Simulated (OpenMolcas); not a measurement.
# [Se2]−: levels of theory compared

Aim: a comparison of 6 runs (UHF/def2-SVP, UB3LYP/6-31G*, UPBE0/def2-SVP, ROCCSD(T)/6-31G, ROCCSD(T)/cc-pVDZ) of [Se2]−. 

Program for the calculation: OpenMolcas 26.06.

1 further run of the same task is left out (set aside as unsound or not needed).

### 1 The system as given

[Se2]−: 2 atoms, total charge -1, spin state doublet. Geometry: a GFN2-xTB relaxation, a rough one for these elements and not checked as a minimum.

Bond lengths: Se1–Se2 2.255 Å.

### 2 Energy and gradient at UHF/def2-SVP (run 1)

Input file calc.inp:

```
* Se2 Hartree-Fock
>>> EXPORT MOLCAS_PRINT=2

&GATEWAY
  BasLib
  $CurrDir
  Coord
  2
  angstrom
  Se      -0.714290       0.870930      -0.050150
  Se       0.714290      -0.870930       0.050150
  Basis
  def2-SVP
  Group
  NoSym

&SEWARD

&SCF
  UHF
  Charge
  -1
  Spin
  2
  Thresholds
  1e-10 1e-07 1e-07 1e-05
  PrOrbitals
  1 2

&ALASKA
```

The basis set def2-SVP is read from a file made from the Basis Set Exchange's data (not shown).

On the command line:

```bash
$ export MOLCAS_MEM=1860
$ pymolcas calc.inp > calc.log
```

Output:

```text
--- Start Module: gateway ---
[...]
--- Stop Module: gateway /rc=_RC_ALL_IS_WELL_ ---
[...]
      Basis functions           64
[...]
--- Start Module: scf ---
[...]
       Convergence after  22 Iterations
[...]
::    Total SCF energy                              -4799.1392285975
[...]
      Total spin, S                                     0.5069205680
[...]
      Total electronic charge=   69.000000
      Total            charge=   -1.000000
[...]
      Dipole Moment (debye):
      Origin of the operator (angstrom)=    0.0000   -0.0000    0.0000
                   X= -2.7324E-13               Y=  5.9589E-14               Z= -1.4383E-13           Total=  3.1448E-13
      Center of Charge (angstrom)
[...]
--- Stop Module: scf /rc=_RC_ALL_IS_WELL_ ---
[...]
--- Start Module: alaska ---
[...]
 *              Molecular gradients               *
 **************************************************
  Irreducible representation: a
 ------------------------------------------------------------------------------------------
                              X                       Y                       Z
 ------------------------------------------------------------------------------------------
  SE1               2.77313824217629E-03   -3.38127271749755E-03    1.94700867641284E-04
  SE2              -2.77313824214787E-03    3.38127271749755E-03   -1.94700867642172E-04
 ------------------------------------------------------------------------------------------
--- Stop Module: alaska /rc=_RC_ALL_IS_WELL_ ---
[...]
```

Run time: 5.7 s. Hardware: 1 thread of Arm Neoverse V2, shared host; peak memory 0.4 GiB.

### 3 Energy and forces at UB3LYP/6-31G(d) (spherical functions) (run 2)

Input file calc.inp:

```
* Se2 Kohn-Sham DFT
>>> EXPORT MOLCAS_PRINT=2

&GATEWAY
 BASLIB=$CurrDir
 COORD
 2
 angstrom
 Se      -0.714290       0.870930      -0.050150
 Se       0.714290      -0.870930       0.050150
 BASIS=6-31Gs
 GROUP=NoSym

&SEWARD
 GRIDINPUT
 Grid=UltraFine
 End of Grid

&SCF
 UHF
 CHARGE=-1
 SPIN=2
 KSDFT=B3LYP
 THRESHOLDS=1e-10 1e-07 1e-07 1e-05
 PRORBITALS=1

&ALASKA
```

The basis set 6-31G* is read from a file made from the Basis Set Exchange's data (not shown).

On the command line:

```bash
$ export MOLCAS_MEM=1860
$ pymolcas calc.inp > calc.log
```

Output:

```text
--- Start Module: gateway ---
[...]
--- Stop Module: gateway /rc=_RC_ALL_IS_WELL_ ---
[...]
      Basis functions           64
[...]
--- Start Module: scf ---
[...]
       Convergence after  23 Iterations
[...]
::    Total KS-DFT energy                           -4802.6473825586
[...]
      Total spin, S                                     0.5010316166
[...]
      Total electronic charge=   69.000000
      Total            charge=   -1.000000
[...]
      Dipole Moment (debye):
      Origin of the operator (angstrom)=    0.0000   -0.0000    0.0000
                   X= -3.2744E-07               Y=  3.9924E-07               Z= -2.2991E-08           Total=  5.1686E-07
      Center of Charge (angstrom)
[...]
--- Stop Module: scf /rc=_RC_ALL_IS_WELL_ ---
[...]
--- Start Module: alaska ---
[...]
 *              Molecular gradients               *
 **************************************************
  Irreducible representation: a
 ------------------------------------------------------------------------------------------
                              X                       Y                       Z
 ------------------------------------------------------------------------------------------
  SE1               1.36315735123205E-02   -1.66209051209023E-02    9.57067032012038E-04
  SE2              -1.36315735123347E-02    1.66209051209165E-02   -9.57067032012038E-04
 ------------------------------------------------------------------------------------------
--- Stop Module: alaska /rc=_RC_ALL_IS_WELL_ ---
[...]
```

Run time: 18 s. Hardware: 1 thread of Arm Neoverse V2, shared host; peak memory 0.59 GiB.

Runs 3 to 5 aren't shown in full; the table further down has their settings and results.

### 4 The energy at ROCCSD(T)/cc-pVDZ (run 6)

Input file calc.input:

```
&GATEWAY
BasLib = $CurrDir
Coord
2
angstrom
Se      -0.714290       0.870930      -0.050150
Se       0.714290      -0.870930       0.050150
Basis = cc-pVDZ
Group = NoSym
&SEWARD
&SCF
UHF
Charge = -1
Spin = 2
Thresholds = 1e-10 1e-07 1e-07 1e-05
PrOrbitals = 1 1
&RASSCF
FileOrb = $Project.UnaOrb
Spin = 2
Nactel = 1 0 0
Inactive = 34
Ras2 = 1
OutOrbitals = Canonical
OrbListing = Nothing
&MOTRA
JobIph
Frozen = 18
&CCSDT
CCT
Triples = 3
Iterations = 80
Accuracy = 1e-08
Extrapolation = 5 4
```

The basis set cc-pVDZ is read from a file made from the Basis Set Exchange's data (not shown).

On the command line:

```bash
$ export MOLCAS_MEM=1860
$ pymolcas calc.input > calc.log
```

Output:

```text
--- Start Module: gateway ---
[...]
--- Stop Module: gateway /rc=_RC_ALL_IS_WELL_ ---
[...]
      Basis functions           54
[...]
       Convergence after  22 Iterations
[...]
::    Total SCF energy                              -4799.6738382412
[...]
      Total spin, S                                     0.5065289381
[...]
      Number of active orbitals                  1
[...]
      Spin quantum number                      0.5
[...]
      Active orbitals                            1
[...]
      Number of CSFs                             1
[...]
      Number of root(s) required                 1
[...]
      Convergence after  7 iterations
[...]
      printout of CI-coefficients larger than  0.05 for root  1
      energy=   -4799.669228
      conf/sym  1     Coeff  Weight
             1  u   1.00000 1.00000
      Natural orbitals and occupation numbers for root  1
      sym 1:   1.000000
      ************************************************************************************************************************
      *                                                    Final results                                                     *
[...]
::    RASSCF root number  1 Total energy:  -4799.66922758
[...]
      Total electronic charge=   69.000000
      Total            charge=   -1.000000
[...]
      Dipole Moment (debye):
      Origin of the operator (angstrom)=    0.0000   -0.0000    0.0000
                   X= -1.4294E-12               Y=  1.9922E-12               Z= -1.1424E-12           Total=  2.7050E-12
      Center of Charge (angstrom)
[...]
--- Start Module: motra ---
[...]
      *** WARNING: Default frozen orbitals is overwritten by user input.
      *** Default values:  28
[...]
--- Stop Module: motra /rc=_RC_ALL_IS_WELL_ ---
--- Start Module: ccsdt ---
[...]
      Convergence after                    14  Iterations
      Total energy (diff) :   -4799.93466874      -0.00000000
[...]
 METHOD                       : CCSD+T(CCSD)+<T3(1)WT1>+<T3(1)UT2> = CCSD(T)
[...]
       CCSD     =     -4799.9346687432044
[...]
--- Stop Module: ccsdt /rc=_RC_ALL_IS_WELL_ ---
[...]
```

Run time: 8.4 s. Hardware: 1 thread of Arm Neoverse V2, shared host; peak memory 0.39 GiB.

### 5 The series

```csv
run,level,integration grid,Cartesian functions,energy (Eh),HOMO energy (eV),LUMO energy (eV),⟨S²⟩,wall time
1,UHF/def2-SVP,–,no,-4799.139229,-1.59,5.98,0.764,5.7 s
2,UB3LYP/6-31G* (spherical functions),UltraFine,no,-4802.647383,0.73,2.10,0.752,18 s
3,UPBE0/def2-SVP,UltraFine,no,-4802.010083,0.86,2.69,0.753,15 s
4,UB3LYP/6-31G* (Cartesian functions),UltraFine,yes,-4802.663085,0.72,2.09,0.752,19 s
5,ROCCSD(T)/6-31G,–,no,-4799.367587,–,–,–,8.7 s
6,ROCCSD(T)/cc-pVDZ,–,no,-4799.942929,–,–,–,8.4 s
```

### 6 Results

| quantity | value |
| --- | --- |
| run 6: total energy | -4799.94293 Eh |
| run 6: (T) correction | -8.26 mEh |

**Reading.** Totals of different functionals can't be ranked against each other. In runs 2, 3, 4 the HOMO lies above zero, so the outermost electron may be held by the basis alone. All runs together took 75 s, the longest 19 s.
